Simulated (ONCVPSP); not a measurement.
# Lu: variants of one ONCV potential

One potential is built and tested. Then one design choice at a time is changed, to learn what it costs or gains.

The numbers are computed with ONCVPSP 4.0.1 (LDA (Perdew-Wang 92), fully relativistic, spin-unpolarised reference atom).

3 further runs of the same task are left out: 1 that didn't finish, 2 set aside as unsound or not needed.

## (1) Starting point

The settings as typed:

```json
{
 "element": "lutetium (Lu, Z = 71)",
 "type": "optimised norm-conserving Vanderbilt (ONCV)",
 "frozen core": "[Kr] 4d10",
 "valence charge": "25",
 "reference configuration": "4f14 5s2 5p6 5d1 6s2",
 "partial waves": "5s+6s: rc 2.10 bohr, ncon 4, nbas 7, qcut 5.7 1/bohr, 2 projectors; 5p: rc 1.40 bohr, ncon 4, nbas 7, qcut 5.6 1/bohr, 1 projector; 5d: rc 3.30 bohr, ncon 3, nbas 7, qcut 5.4 1/bohr, 2 projectors, debl 0.4 Ha; 4f: rc 1.05 bohr, ncon 3, nbas 7, qcut 13.9 1/bohr, 3 projectors, debl 3.2 Ha",
 "local potential": "polynomial inside 0.85 bohr (lpopt 5, dvloc0 2 Ha)",
 "core correction": "Teter function fitted to the true core (icmod 2), fcfact 0.4"
}
```

An earlier all-electron run gives the scale for the radii.

All-electron outer shells of the reference configuration (LDA (PZ), scalar-relativistic, ld1.x):

```json
{"shell": "4d", "level (eV)": "-191.71", "outermost node (bohr)": "0.23", "outermost maximum (bohr)": "0.48"}
{"shell": "5s", "level (eV)": "-61.19", "outermost node (bohr)": "0.57", "outermost maximum (bohr)": "1.04"}
{"shell": "5p", "level (eV)": "-31.78", "outermost node (bohr)": "0.61", "outermost maximum (bohr)": "1.19"}
{"shell": "4f", "level (eV)": "-9.81", "outermost node (bohr)": "–", "outermost maximum (bohr)": "0.47"}
{"shell": "6s", "level (eV)": "-4.81", "outermost node (bohr)": "1.41", "outermost maximum (bohr)": "3.00"}
{"shell": "5d", "level (eV)": "-1.92", "outermost node (bohr)": "0.68", "outermost maximum (bohr)": "1.84"}
{"shell": "6p", "level (eV)": "-1.40", "outermost node (bohr)": "1.73", "outermost maximum (bohr)": "4.32"}
```

## (2) The first potential

Lu.dat

```
# ATOM AND REFERENCE CONFIGURATION
# atsym  z   nc   nv     iexc    psfile
  Lu 71.00    9    5  -001012      upf
#
#   n    l    f
    1    0    2.00
    2    0    2.00
    2    1    6.00
    3    0    2.00
    3    1    6.00
    3    2   10.00
    4    0    2.00
    4    1    6.00
    4    2   10.00
    4    3   14.00
    5    0    2.00
    5    1    6.00
    5    2    1.00
    6    0    2.00
#
# PSEUDOPOTENTIAL AND OPTIMIZATION
# lmax
    3
#
#   l,   rc,      ep,       ncon, nbas, qcut
    0    2.10    0.00    4    7    5.70
    1    1.40    0.00    4    7    5.60
    2    3.30    0.00    3    7    5.40
    3    1.05    0.00    3    7   13.90
#
# LOCAL POTENTIAL
# lloc, lpopt,  rc(5),   dvloc0
    4    5    0.85    2.00
#
# VANDERBILT-KLEINMAN-BYLANDER PROJECTORs
# l, nproj, debl
    0    2    2.10
    1    1    1.60
    2    2    0.40
    3    3    3.20
#
# MODEL CORE CHARGE
# icmod, fcfact, rcfact
    2    0.40    1.10
#
# LOG DERIVATIVE ANALYSIS
# epsh1, epsh2, depsh
   -4.00    5.00    0.02
#
# OUTPUT GRID
# rlmax, drl
    6.00    0.01
#
# TEST CONFIGURATIONS
# ncnf
    4
# nvcnf
#   n    l    f
    5
    4    3   14.00
    5    0    2.00
    5    1    6.00
    5    2    1.00
    6    0    1.00
#
    5
    4    3   14.00
    5    0    2.00
    5    1    6.00
    5    2    1.00
    6    0    0.00
#
    5
    4    3   14.00
    5    0    2.00
    5    1    6.00
    5    2    0.00
    6    0    0.00
#
    6
    4    3   14.00
    5    0    2.00
    5    1    6.00
    5    2    0.00
    6    0    2.00
    6    1    1.00
#
```

Started as:

```bash
$ oncvpspr.x < Lu.dat > Lu.out
```

What the program wrote to Lu.out (without the consistency checks and plot data):

```text
ONCVPSP  (Optimized Norm-Conservinng Vanderbilt PSeudopotential)
relativistic version 4.0.1

#   n    l    f        energy (Ha)
    1    0    2.00    -2.3192353D+03
    2    0    2.00    -3.9458597D+02
    2    1    6.00    -3.3569493D+02    -3.7672045D+02
    3    0    2.00    -8.9397052D+01
    3    1    6.00    -7.2734402D+01    -8.1482255D+01
    3    2   10.00    -5.7350252D+01    -5.9261682D+01
    4    0    2.00    -1.7771878D+01
    4    1    6.00    -1.2552208D+01    -1.4550876D+01
    4    2   10.00    -6.8841331D+00    -7.2490104D+00
    4    3   14.00    -3.3463089D-01    -3.9070534D-01
    5    0    2.00    -2.2439254D+00
    5    1    6.00    -1.0959114D+00    -1.3510462D+00
    5    2    1.00    -6.5978341D-02    -7.7945973D-02
    6    0    2.00    -1.7645851D-01

Reference configufation results
  iterations    35
  all-electron total energy (Ha)   -1.45722390D+04

Begin loop to  construct optimized pseudo wave functions
and semi-local pseudopoentials for all angular momenta

Calculating optimized projector #   1

 for l=   0

    Fraction of norm inside rc  0.976698
    Optimizing pswf for qcut=   5.70 a_B^-1,  ecut=  16.23 Ha
    Residual kinetic energy error=  3.28D-06 Ha

    Energy error per electron        Cutoff
         Ha          eV             Ha
         0.01000     0.27211        4.14
         0.00100     0.02721       10.41
         0.00010     0.00272       13.08
         0.00001     0.00027       15.17

Calculating optimized projector #   2

 for l=   0

    Fraction of norm inside rc  0.088000
    Optimizing pswf for qcut=   5.70 a_B^-1,  ecut=  16.23 Ha
    Residual kinetic energy error=  1.07D-05 Ha

    Energy error per electron        Cutoff
         Ha          eV             Ha
         0.01000     0.27211        3.35
         0.00100     0.02721       10.19
         0.00010     0.00272       13.51
         0.00001     0.00027       17.03

Calculating optimized projector #   1

 for l=   1

    Fraction of norm inside rc  0.528999
    Optimizing pswf for qcut=   5.61 a_B^-1,  ecut=  15.71 Ha
    Residual kinetic energy error=  8.03D-03 Ha

    Energy error per electron        Cutoff
         Ha          eV             Ha
         0.01000     0.27211       14.74
         0.00100     0.02721       58.96
         0.00010     0.00272       74.43
         0.00001     0.00027       99.25

Calculating optimized projector #   1

 for l=   1

    Fraction of norm inside rc  0.625272
    Optimizing pswf for qcut=   5.61 a_B^-1,  ecut=  15.71 Ha
    Residual kinetic energy error=  7.87D-03 Ha

    Energy error per electron        Cutoff
         Ha          eV             Ha
         0.01000     0.27211       14.10
         0.00100     0.02721       61.31
         0.00010     0.00272       75.86
         0.00001     0.00027      103.66

   Wellstate for l =  2  n =  6 kap= -3
     eigenvalue =   0.3340
     asymptotic potential =   0.8340
     half-point radius =  6.1315

Calculating optimized projector #   1

 for l=   2

    Fraction of norm inside rc  0.677261
    Optimizing pswf for qcut=   5.40 a_B^-1,  ecut=  14.58 Ha
    Residual kinetic energy error=  2.96D-09 Ha

    Energy error per electron        Cutoff
         Ha          eV             Ha
         0.01000     0.27211        5.91
         0.00100     0.02721        8.01
         0.00010     0.00272        9.71
         0.00001     0.00027       11.05

Calculating optimized projector #   2

 for l=   2

    Fraction of norm inside rc  0.241115
    Optimizing pswf for qcut=   5.40 a_B^-1,  ecut=  14.58 Ha
    Residual kinetic energy error=  9.29D-09 Ha

    Energy error per electron        Cutoff
         Ha          eV             Ha
         0.01000     0.27211        6.24
         0.00100     0.02721        8.34
         0.00010     0.00272       10.16
         0.00001     0.00027       11.50

   Wellstate for l =  2  n =  6 kap=  2
     eigenvalue =   0.3221

Calculating optimized projector #   1

 for l=   2

    Fraction of norm inside rc  0.717895
    Optimizing pswf for qcut=   5.40 a_B^-1,  ecut=  14.58 Ha
    Residual kinetic energy error=  3.89D-09 Ha

    Energy error per electron        Cutoff
         Ha          eV             Ha
         0.01000     0.27211        6.19
         0.00100     0.02721        8.19
         0.00010     0.00272        9.92
         0.00001     0.00027       11.21

Calculating optimized projector #   2

 for l=   2

    Fraction of norm inside rc  0.233706
    Optimizing pswf for qcut=   5.40 a_B^-1,  ecut=  14.58 Ha
    Residual kinetic energy error=  1.17D-08 Ha

    Energy error per electron        Cutoff
         Ha          eV             Ha
         0.01000     0.27211        6.35
         0.00100     0.02721        8.45
         0.00010     0.00272       10.25
         0.00001     0.00027       11.61

   Wellstate for l =  3  n =  6 kap= -4
     eigenvalue =   2.8654
     asymptotic potential =   3.3654
     half-point radius =  3.0531

   Wellstate for l =  3  n =  7 kap= -4
     eigenvalue =   6.0654
     asymptotic potential =   6.5654
     half-point radius =  2.7254

Calculating optimized projector #   1

 for l=   3

    Fraction of norm inside rc  0.829652
    Optimizing pswf for qcut=  13.91 a_B^-1,  ecut=  96.72 Ha
    Residual kinetic energy error=  5.86D-04 Ha

    Energy error per electron        Cutoff
         Ha          eV             Ha
         0.01000     0.27211       83.43
         0.00100     0.02721       93.92
         0.00010     0.00272      226.23

Calculating optimized projector #   2

 for l=   3

    Fraction of norm inside rc  0.045838
    Optimizing pswf for qcut=  13.91 a_B^-1,  ecut=  96.72 Ha
    Residual kinetic energy error=  4.83D-04 Ha

    Energy error per electron        Cutoff
         Ha          eV             Ha
         0.01000     0.27211       79.49
         0.00100     0.02721       92.56
         0.00010     0.00272      164.40
         0.00001     0.00027      269.67

Calculating optimized projector #   3

 for l=   3

    Fraction of norm inside rc  0.058197
    Optimizing pswf for qcut=  13.91 a_B^-1,  ecut=  96.72 Ha
    Residual kinetic energy error=  2.02D-03 Ha

    Energy error per electron        Cutoff
         Ha          eV             Ha
         0.01000     0.27211       87.29
         0.00100     0.02721      101.79
         0.00010     0.00272      185.64
         0.00001     0.00027      361.25

   Wellstate for l =  3  n =  6 kap=  3
     eigenvalue =   2.8093

   Wellstate for l =  3  n =  7 kap=  3
     eigenvalue =   6.0599

Calculating optimized projector #   1

 for l=   3

    Fraction of norm inside rc  0.840521
    Optimizing pswf for qcut=  13.91 a_B^-1,  ecut=  96.72 Ha
    Residual kinetic energy error=  6.08D-04 Ha

    Energy error per electron        Cutoff
         Ha          eV             Ha
         0.01000     0.27211       83.67
         0.00100     0.02721       94.20
         0.00010     0.00272      228.81

Calculating optimized projector #   2

 for l=   3

    Fraction of norm inside rc  0.045515
    Optimizing pswf for qcut=  13.91 a_B^-1,  ecut=  96.72 Ha
    Residual kinetic energy error=  5.08D-04 Ha

[... 136 lines left out ...]
   2   2   3.3044833   3.4048146   0.3247222   0.0000002   1.0000968   1.0000968

   3  -4   1.0541180   1.0861234  -0.3346309  -0.0003904   1.0002336   1.0000725
   3   3   1.0541180   1.0861234  -0.3907053  -0.0003308   1.0002833   0.9999672
   3  -4   1.0541180   1.0861234   2.8653691  -0.0001437   1.0008695   1.0008695
   3   3   1.0541180   1.0861234   2.8598983  -0.0001322   1.0008641   1.0008641
   3  -4   1.0541180   1.0861234   6.0653691  -0.0005234   1.0007335   1.0007335
   3   3   1.0541180   1.0861234   6.0595468  -0.0004884   1.0007302   1.0007302

Diagnostic tests using Vanderbilt-Kleinman-Bylander pseudopotentials
  relativistic with scalar and spin-orbit non-local projectors

   l  kap   rcore       rmatch      e in        delta e    norm test   slope test

   0  -1   2.1098667   2.1739268  -2.2439254   0.0000021   1.0002059   1.0001924
   0  -1   2.1098667   2.1739268  -0.1764585   0.0000013   1.0000221   1.0000172

   1  -2   1.4047283   1.4473789  -1.0959114  -0.0000206   0.9999849   1.0000286
   1   1   1.4047283   1.4473789  -1.3510462  -0.0000027   0.9999996   1.0000017

   2  -3   3.3044833   3.4048146  -0.0659783  -0.0000440   1.0001447   0.9996644
   2   2   3.3044833   3.4048146  -0.0779460  -0.0000821   1.0001805   0.9994361
   2  -3   3.3044833   3.4048146   0.3340217  -0.0001757   1.0001276   1.0001276
   2   2   3.3044833   3.4048146   0.3247222  -0.0001839   1.0000669   1.0000669

   3  -4   1.0541180   1.0861234  -0.3346309  -0.0003787   1.0002351   1.0000809
   3   3   1.0541180   1.0861234  -0.3907053  -0.0003447   1.0002815   0.9999577
   3  -4   1.0541180   1.0861234   2.8653691  -0.0001436   1.0008692   1.0008692
   3   3   1.0541180   1.0861234   2.8598983  -0.0001323   1.0008646   1.0008646
   3  -4   1.0541180   1.0861234   6.0653691  -0.0005163   1.0007324   1.0007324
   3   3   1.0541180   1.0861234   6.0595468  -0.0004974   1.0007316   1.0007316

Ghost test for J = L + 1/2

 Testing for bound ghosts
   n   l    E NL Schr. Eq   E Basis Diag.   E Cutoff

       0                       -5.990503     42.93  WARNING - GHOST(-)
   1   0       -2.243923       -2.243899     42.93
   2   0       -0.176457       -0.153723     42.93

   2   1       -1.095932       -1.094367     78.16

   3   2       -0.065979       -0.065178     23.64

   4   3       -0.335021       -0.331163    350.13

 Testing for highly-localized positive-energy ghosts
       l    <radius>/rc     E Basis Diag.   E Cutoff

       1        0.317495       -1.038865     78.16  WARNING - GHOST(+)

       2        0.472800        4.805137     23.64  WARNING - GHOST(+)

Ghost test for J = L - 1/2

 Testing for bound ghosts
   n   l    E NL Schr. Eq   E Basis Diag.   E Cutoff

       0                       -5.990503     42.93  WARNING - GHOST(-)
   1   0       -2.243923       -2.243899     42.93
   2   0       -0.176457       -0.153723     42.93

   2   1       -1.351049       -1.350383     78.16

   3   2       -0.077946       -0.077380     23.64

   4   3       -0.391036       -0.387777    350.13

 Testing for highly-localized positive-energy ghosts
       l    <radius>/rc     E Basis Diag.   E Cutoff

       1        0.538888       -0.038959     78.16  WARNING - GHOST(+)

       2        0.349640        5.295809     23.64  WARNING - GHOST(+)

Test configuration 0

   n   l kap    f        eae           eps        diff
   1   0  -1  2.0000-2319.23534443
   2   0  -1  2.0000 -394.58597218
   2   1  -2  4.0000 -335.69493206
   2   1   1  2.0000 -376.72045216
   3   0  -1  2.0000  -89.39705165
   3   1  -2  4.0000  -72.73440242
   3   1   1  2.0000  -81.48225543
   3   2  -3  6.0000  -57.35025246
   3   2   2  4.0000  -59.26168212
   4   0  -1  2.0000  -17.77187755
   4   1  -2  4.0000  -12.55220773
   4   1   1  2.0000  -14.55087571
   4   2  -3  6.0000   -6.88413312
   4   2   2  4.0000   -7.24901040
   4   3  -4  8.0000   -0.33463089   -0.33502127   -3.90E-04
   4   3   3  6.0000   -0.39070534   -0.39103612   -3.31E-04
   5   0  -1  2.0000   -2.24392542   -2.24392327    2.15E-06
   5   1  -2  4.0000   -1.09591135   -1.09593197   -2.06E-05
   5   1   1  2.0000   -1.35104615   -1.35104881   -2.66E-06
   5   2  -3  0.6000   -0.06597834   -0.06597899   -6.52E-07
   5   2   2  0.4000   -0.07794597   -0.07794616   -1.91E-07
   6   0  -1  2.0000   -0.17645851   -0.17645723    1.28E-06

    Total energies and differences
      AE_ref= -1.45722390E+04  AE_tst= -1.45722390E+04  dif=  0.00E+00
      PS_ref= -2.64792339E+02  PS_tst= -2.64792339E+02  dif=  3.07E-10
      PSP excitation error= -3.07E-10

Test configuration 1

psatom_r: WARNING lschvkbb convergence error n,l,kap,iter=   2   1  -2

ea(ii),et,emin,emax -1.128451E+00 -1.241297E+00 -1.241297E+00 -1.241297E+00

psatom_r: WARNING lschvkbb convergence error n,l,kap,iter=   4   3  -4

ea(ii),et,emin,emax -3.422313E-01 -3.080082E-01 -3.080082E-01 -3.080082E-01

psatom_r: WARNING lschvkbb convergence error n,l,kap,iter=   1   0  -1

ea(ii),et,emin,emax -2.261643E+00 -2.487808E+00 -2.487808E+00 -2.487808E+00

psatom_r: WARNING lschvkbb convergence error n,l,kap,iter=   2   1  -2

ea(ii),et,emin,emax -1.128451E+00 -1.241297E+00 -1.241297E+00 -1.241297E+00

psatom_r: WARNING lschvkbb convergence error n,l,kap,iter=   3   2  -3

ea(ii),et,emin,emax -9.427123E-02 -8.484410E-02 -8.484410E-02 -8.484410E-02

psatom_r: WARNING lschvkbb convergence error n,l,kap,iter=   2   0  -1

ea(ii),et,emin,emax -2.032786E-01 -2.236065E-01 -2.236065E-01 -2.236065E-01
run_config_r: WARNING for fully non-local PS atom,
 WARNING no output for configuration 2

Test configuration 2

psatom_r: WARNING lschvkbb convergence error n,l,kap,iter=   3   2  -3

ea(ii),et,emin,emax -7.794701E-02 -8.574171E-02 -8.574171E-02 -8.574171E-02

psatom_r: WARNING lschvkbb convergence error n,l,kap,iter=   4   3  -4

ea(ii),et,emin,emax -3.588826E-01 -3.229943E-01 -3.229943E-01 -3.229943E-01

psatom_r: WARNING lschvkbb convergence error n,l,kap,iter=   1   0  -1

ea(ii),et,emin,emax -2.267255E+00 -2.040530E+00 -2.040530E+00 -2.040530E+00

psatom_r: WARNING lschvkbb convergence error n,l,kap,iter=   2   1  -2

ea(ii),et,emin,emax -1.118752E+00 -1.230627E+00 -1.230627E+00 -1.230627E+00

psatom_r: WARNING lschvkbb convergence error n,l,kap,iter=   3   2  -3

ea(ii),et,emin,emax -7.794701E-02 -7.015231E-02 -7.015231E-02 -7.015231E-02

psatom_r: WARNING lschvkbb convergence error n,l,kap,iter=   2   0  -1

ea(ii),et,emin,emax -1.946446E-01 -1.751802E-01 -1.751802E-01 -1.751802E-01
run_config_r: WARNING for fully non-local PS atom,
 WARNING no output for configuration 3

Test configuration 3

psatom_r: WARNING lschvkbb convergence error n,l,kap,iter=   3   2  -3

ea(ii),et,emin,emax -6.597899E-02 -7.257689E-02 -7.257689E-02 -7.257689E-02

psatom_r: WARNING lschvkbb convergence error n,l,kap,iter=   4   3  -4

ea(ii),et,emin,emax -3.458958E-01 -3.113062E-01 -3.113062E-01 -3.113062E-01

psatom_r: WARNING lschvkbb convergence error n,l,kap,iter=   1   0  -1

ea(ii),et,emin,emax -2.254524E+00 -2.029071E+00 -2.029071E+00 -2.029071E+00

psatom_r: WARNING lschvkbb convergence error n,l,kap,iter=   2   1  -2

ea(ii),et,emin,emax -1.106161E+00 -1.216777E+00 -1.216777E+00 -1.216777E+00

psatom_r: WARNING lschvkbb convergence error n,l,kap,iter=   3   2  -3

ea(ii),et,emin,emax -6.597899E-02 -5.938109E-02 -5.938109E-02 -5.938109E-02

psatom_r: WARNING lschvkbb convergence error n,l,kap,iter=   2   0  -1

ea(ii),et,emin,emax -1.837181E-01 -1.653463E-01 -1.653463E-01 -1.653463E-01
run_config_r: WARNING for fully non-local PS atom,
 WARNING no output for configuration 4

Test configuration 4

psatom_r: WARNING lschvkbb convergence error n,l,kap,iter=   4   3  -4

ea(ii),et,emin,emax -3.848633E-01 -3.463770E-01 -3.463770E-01 -3.463770E-01

psatom_r: WARNING lschvkbb convergence error n,l,kap,iter=   2   1  -2

ea(ii),et,emin,emax -1.136517E+00 -1.250168E+00 -1.250168E+00 -1.250168E+00

psatom_r: WARNING lschvkbb convergence error n,l,kap,iter=   4   3  -4

ea(ii),et,emin,emax -3.848633E-01 -3.463770E-01 -3.463770E-01 -3.463770E-01

psatom_r: WARNING lschvkbb convergence error n,l,kap,iter=   1   0  -1

ea(ii),et,emin,emax -2.261659E+00 -2.487824E+00 -2.487824E+00 -2.487824E+00

psatom_r: WARNING lschvkbb convergence error n,l,kap,iter=   2   1  -2

ea(ii),et,emin,emax -1.136517E+00 -1.250168E+00 -1.250168E+00 -1.250168E+00

psatom_r: WARNING lschvkbb convergence error n,l,kap,iter=   3   2  -3

ea(ii),et,emin,emax -9.744987E-02 -8.770488E-02 -8.770488E-02 -8.770488E-02

psatom_r: WARNING lschvkbb convergence error n,l,kap,iter=   2   0  -1

ea(ii),et,emin,emax -2.050156E-01 -2.255171E-01 -2.255171E-01 -2.255171E-01
run_config_r: WARNING for fully non-local PS atom,
 WARNING no output for configuration 5
```

It took 12 s on 1 thread, shared host.

Densities times 4π (e/bohr³); a dash where the program caps the true core:

| r (bohr) | pseudo valence | true core | model core |
| --- | --- | --- | --- |
| 0.165 | 5.574 | – | 241.6 |
| 0.495 | 86.82 | 182.1 | 98.53 |
| 0.825 | 28.41 | 13.68 | 13.45 |
| 1.155 | 9.044 | 0.7035 | 0.252 |
| 1.485 | 3.552 | 0.03799 | 0.00569 |
| 1.815 | 1.33 | 0.002212 | 3.304e-05 |
| 2.145 | 0.5479 | 0.0001368 | 3.346e-05 |
| 2.475 | 0.2731 | 8.85e-06 | 2.164e-05 |
| 2.805 | 0.163 | 6e-07 | 0 |
| 3.135 | 0.1082 | 0 | 0 |
| 3.465 | 0.07477 | 0 | 0 |
| 3.795 | 0.05211 | 0 | 0 |
| 4.125 | 0.03616 | 0 | 0 |

## (3) The configuration tests of the same run

4 tests gave no usable energy difference (4f14 5s2 5p6 5d1 6s1; 4f14 5s2 5p6 5d1 6s0; 4f14 5s2 5p6 5d0 6s0; 4f14 5s2 5p6 5d0 6s2 6p1).

## (4) Does it scatter like the atom?

Taken from the files of the generation run. The phase is arctan(r·R′/R) of the radial function R, unwrapped, with energies in Ha. A pole is an energy at which the radial function vanishes at the test radius. The pseudo phase is shifted by a multiple of π to meet the all-electron one at the reference energy. Levels narrower than the energy grid can be missing from the poles. The last column is the largest difference on the grid between −0.5 and +0.5 Ha.

```tsv
channel	radius (bohr)	reference (Ha)	poles AE	poles PS	window around the reference with phases within 0.05 rad (Ha)	largest difference near zero (rad)
s	2.14	-0.18	-2.10, 3.43	-2.10, 3.36	the whole range	0.000
p3/2	1.42	-1.10	2.04	2.34	-2.0 to -1.1	0.015
p1/2	1.42	-1.35	1.21	-0.13, 1.82	below -0.3	3.048
d5/2	3.34	-0.07	0.13, 1.96	0.13, 1.99, 4.71	below 2.8	0.000
d3/2	3.34	-0.08	0.10, 1.92, 4.96	0.10, 1.95	below 2.7	0.000
f7/2	1.07	-0.33	0.74	0.74	the whole range	0.000
f5/2	1.07	-0.39	0.65	0.65	the whole range	0.000
```

Phases (rad) along the scan:

| E (Ha) | p1/2 AE | p1/2 PS | d5/2 AE | d5/2 PS |
| --- | --- | --- | --- | --- |
| -3.98 | 0.948 | 0.929 | 1.452 | 1.452 |
| -3.50 | 0.774 | 0.746 | 1.443 | 1.443 |
| -3.02 | 0.465 | 0.426 | 1.431 | 1.431 |
| -2.54 | -0.055 | -0.092 | 1.417 | 1.417 |
| -2.06 | -0.628 | -0.643 | 1.396 | 1.396 |
| -1.58 | -1.004 | -1.005 | 1.365 | 1.365 |
| -1.10 | -1.215 | -1.217 | 1.310 | 1.310 |
| -0.62 | -1.343 | -1.357 | 1.170 | 1.170 |
| -0.14 | -1.428 | -1.562 | -0.574 | -0.574 |
| 0.34 | -1.490 | -4.538 | -1.799 | -1.799 |
| 0.82 | -1.538 | -4.624 | -3.595 | -3.591 |
| 1.30 | -1.578 | -4.672 | -4.525 | -4.523 |
| 1.78 | -1.615 | -4.710 | -4.676 | -4.672 |
| 2.26 | -1.648 | -4.742 | -4.769 | -4.759 |
| 2.74 | -1.682 | -4.772 | -4.910 | -4.867 |
| 3.22 | -1.718 | -4.801 | -6.144 | -5.287 |
| 3.70 | -1.758 | -4.832 | -7.630 | -7.446 |
| 4.18 | -1.806 | -4.864 | -7.766 | -7.715 |
| 4.66 | -1.867 | -4.902 | -7.823 | -7.823 |

## (5) Convergence and ghost test

Read off the output, the cutoffs (Ha) at which the residual kinetic energy of the hardest occupied pseudo-wave falls to 1 and 0.1 mHa per electron: 94 Ha and 229 Ha.

The program's own ghost test: GHOST(-) flagged for s at -163.0 eV; GHOST(+) flagged for p3/2 at -28.3 eV, d5/2 at 130.8 eV, p1/2 at -1.06 eV, d3/2 at 144.1 eV.

Cutoff (Ha) at which the first wave of each channel reaches a given error (Ha per electron):

| error | s | p | d | f |
| --- | --- | --- | --- | --- |
| 1.0e-02 | 4.1 | 14.7 | 5.9 | 83.4 |
| 3.2e-03 | 8.4 | 29.8 | 7.0 | 88.6 |
| 1.0e-03 | 10.4 | 59.0 | 8.0 | 93.9 |
| 3.2e-04 | 11.9 | 68.0 | 8.8 | 135.1 |
| 1.0e-04 | 13.1 | 74.4 | 9.7 | 226.2 |

(Continued in part 2 of 3.)
